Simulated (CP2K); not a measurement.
# GaH2O2 (SMILES [OH][Ga][OH]): GFN2-xTB

What is the vertical electron affinity of GaH2O2 at GFN2-xTB? 

The results are computed with CP2K 2026.2.

1 further run of the same task is left out (it didn't finish).

## 1. The system as given

GaH2O2 has 5 atoms, charge 0, and is taken as a doublet. SMILES: `[OH][Ga][OH]`. Geometry: relaxed at PBE0-D4/def2-TZVP. This is one conformer, not always the lowest.

Bond lengths: O1–Ga2 1.804 Å, Ga2–O3 1.795 Å, O1–H4 0.960 Å, O3–H5 0.963 Å. Angles: O1–Ga2–O3 114.9°, Ga2–O1–H4 114.9°, Ga2–O3–H5 111.1°.

## 2. The energy at GFN2-xTB

molecule.inp reads:

```
&FORCE_EVAL
  METHOD Quickstep
  &DFT
    CHARGE 0
    MULTIPLICITY 2
    UNRESTRICTED_KOHN_SHAM T
    &QS
      METHOD XTB
      EPS_DEFAULT 1.0E-10
      &XTB
        GFN_TYPE TBLITE
        &TBLITE
          METHOD GFN2
        &END TBLITE
        CHECK_ATOMIC_CHARGES F
      &END XTB
    &END QS
    &POISSON
      PERIODIC NONE
      POISSON_SOLVER ANALYTIC
    &END POISSON
    &SCF
      SCF_GUESS ATOMIC
      EPS_SCF 1.0E-06
      MAX_SCF 150
      ADDED_MOS 8
      &DIAGONALIZATION
        ALGORITHM STANDARD
      &END DIAGONALIZATION
      &MIXING
        METHOD DIRECT_P_MIXING
        ALPHA 0.4
      &END MIXING
      &SMEAR ON
        METHOD FERMI_DIRAC
        ELECTRONIC_TEMPERATURE [K] 300
        FIXED_MAGNETIC_MOMENT 1.0
      &END SMEAR
    &END SCF
    &PRINT
      &MOMENTS
        PERIODIC F
        REFERENCE COM
        MAX_MOMENT 1
      &END MOMENTS
      &MO ON
        ENERGIES T
        OCCUPATION_NUMBERS T
        NDIGITS 6
        &EACH
          QS_SCF 0
        &END EACH
        ADD_LAST NUMERIC
      &END MO
      &HIRSHFELD OFF
      &END HIRSHFELD
    &END PRINT
  &END DFT
  &SUBSYS
    &CELL
      ABC [angstrom] 11.8 11.7 13.5
      PERIODIC NONE
    &END CELL
    &COORD
      O      5.472350     5.764400     5.648300
      Ga     5.531250     4.989000     7.276300
      O      6.461150     5.897700     8.513800
      H      4.975550     5.278200     4.986200
      H      6.824450     6.711000     8.147400
    &END COORD
  &END SUBSYS
&END FORCE_EVAL
&GLOBAL
  PROJECT molecule
  RUN_TYPE ENERGY
  PRINT_LEVEL MEDIUM
&END GLOBAL
```

Launch:

```bash
$ OMP_NUM_THREADS=1 cp2k.psmp molecule.inp > molecule.out
```

The program printed:

```text
CP2K| version string:                                       CP2K version 2026.2
[...]
 GLOBAL| Method name                                                        CP2K
[...]
 GLOBAL| Run type                                                         ENERGY
[...]
                             - Atoms:                                          5
[...]
                             - Spherical basis functions:                     19
[...]
 Number of electrons:                                                          9
[...]
  *** SCF run converged in    14 steps ***
[...]
  Fermi energy:                                                -0.29070917243360
[...]
 TB_DIPOLE| Moment [Debye]         -0.74958233      -0.64494346      -1.15970775
 TB_DIPOLE| Derivative [a.u.]       0.00000000       0.00000000       0.00000000
[...]
 ENERGY| Total FORCE_EVAL ( QS ) energy [hartree]            -10.392802778851314
[...]
```

Wall time 0.24 s (1 thread of Arm Neoverse V2, shared host).

## 3. The singlet anion at the same level

run.inp reads:

```
&GLOBAL
  PROJECT_NAME run
  RUN_TYPE ENERGY
  PRINT_LEVEL MEDIUM
&END GLOBAL

&FORCE_EVAL
  METHOD QS
  &DFT
    CHARGE -1
    MULTIPLICITY 1
    &QS
      METHOD XTB
      EPS_DEFAULT 1.0E-10
      &XTB
        GFN_TYPE TBLITE
        &TBLITE
          METHOD GFN2
        &END TBLITE
        CHECK_ATOMIC_CHARGES F
      &END XTB
    &END QS
    &POISSON
      PERIODIC NONE
      POISSON_SOLVER ANALYTIC
    &END POISSON
    &SCF
      SCF_GUESS ATOMIC
      EPS_SCF 1.0E-06
      MAX_SCF 150
      ADDED_MOS 8
      &DIAGONALIZATION
        ALGORITHM STANDARD
      &END DIAGONALIZATION
      &MIXING
        METHOD DIRECT_P_MIXING
        ALPHA 0.4
      &END MIXING
      &SMEAR ON
        METHOD FERMI_DIRAC
        ELECTRONIC_TEMPERATURE [K] 300
      &END SMEAR
    &END SCF
    &PRINT
      &MOMENTS
        PERIODIC F
        REFERENCE COM
        MAX_MOMENT 1
      &END MOMENTS
      &MO ON
        ENERGIES T
        OCCUPATION_NUMBERS T
        NDIGITS 6
        &EACH
          QS_SCF 0
        &END EACH
        ADD_LAST NUMERIC
      &END MO
      &HIRSHFELD OFF
      &END HIRSHFELD
    &END PRINT
  &END DFT
  &SUBSYS
    &CELL
      ABC [angstrom] 11.8 11.7 13.5
      PERIODIC NONE
    &END CELL
    &COORD
      O      5.472350     5.764400     5.648300
      Ga     5.531250     4.989000     7.276300
      O      6.461150     5.897700     8.513800
      H      4.975550     5.278200     4.986200
      H      6.824450     6.711000     8.147400
    &END COORD
  &END SUBSYS
&END FORCE_EVAL
```

Launch:

```bash
$ OMP_NUM_THREADS=1 cp2k.psmp -i run.inp -o run.out
```

The program printed:

```text
CP2K| version string:                                       CP2K version 2026.2
[...]
 GLOBAL| Method name                                                        CP2K
[...]
 GLOBAL| Run type                                                         ENERGY
[...]
                             - Atoms:                                          5
[...]
                             - Spherical basis functions:                     19
[...]
 Number of electrons:                                                         18
[...]
  *** SCF run converged in    11 steps ***
[...]
  Fermi energy:                                                 0.07257922130542
[...]
 TB_DIPOLE| Moment [Debye]         -1.06843053      -1.50828438      -0.55770863
 TB_DIPOLE| Derivative [a.u.]       0.00000000       0.00000000       0.00000000
[...]
 ENERGY| Total FORCE_EVAL ( QS ) energy [hartree]            -10.618045308019772
[...]
```

It took 0.22 s on 1 thread of Arm Neoverse V2, shared host.

## 4. Summary of results

At GFN2-xTB:

```
                                                 quantity         value
                             doublet GaH2O2: total energy  -10.39280 Eh
doublet GaH2O2: dipole moment (from atomic charges alone)        1.52 D
       doublet GaH2O2: HOMO energy (highest over α and β)     -10.39 eV
        doublet GaH2O2: LUMO energy (lowest over α and β)      -9.99 eV
                        doublet GaH2O2: dispersion energy  -3.89 kJ/mol
                              singlet anion: total energy  -10.61805 Eh
                               singlet anion: HOMO energy      -2.13 eV
                               singlet anion: LUMO energy       2.87 eV
                             singlet anion: HOMO–LUMO gap       5.00 eV
                         singlet anion: dispersion energy  -4.54 kJ/mol
        vertical electron affinity (to the singlet anion)      6.129 eV
```

In words: At fixed nuclei the extra electron is bound by 6.13 eV (591 kJ/mol). A minimal valence basis can't be trusted even for the sign of an electron affinity. No empirical shift is applied, and without it xTB methods put this difference several eV too high. The dipole (doublet GaH2O2) comes from point charges on the atoms alone, without atomic dipoles, so it is partial.
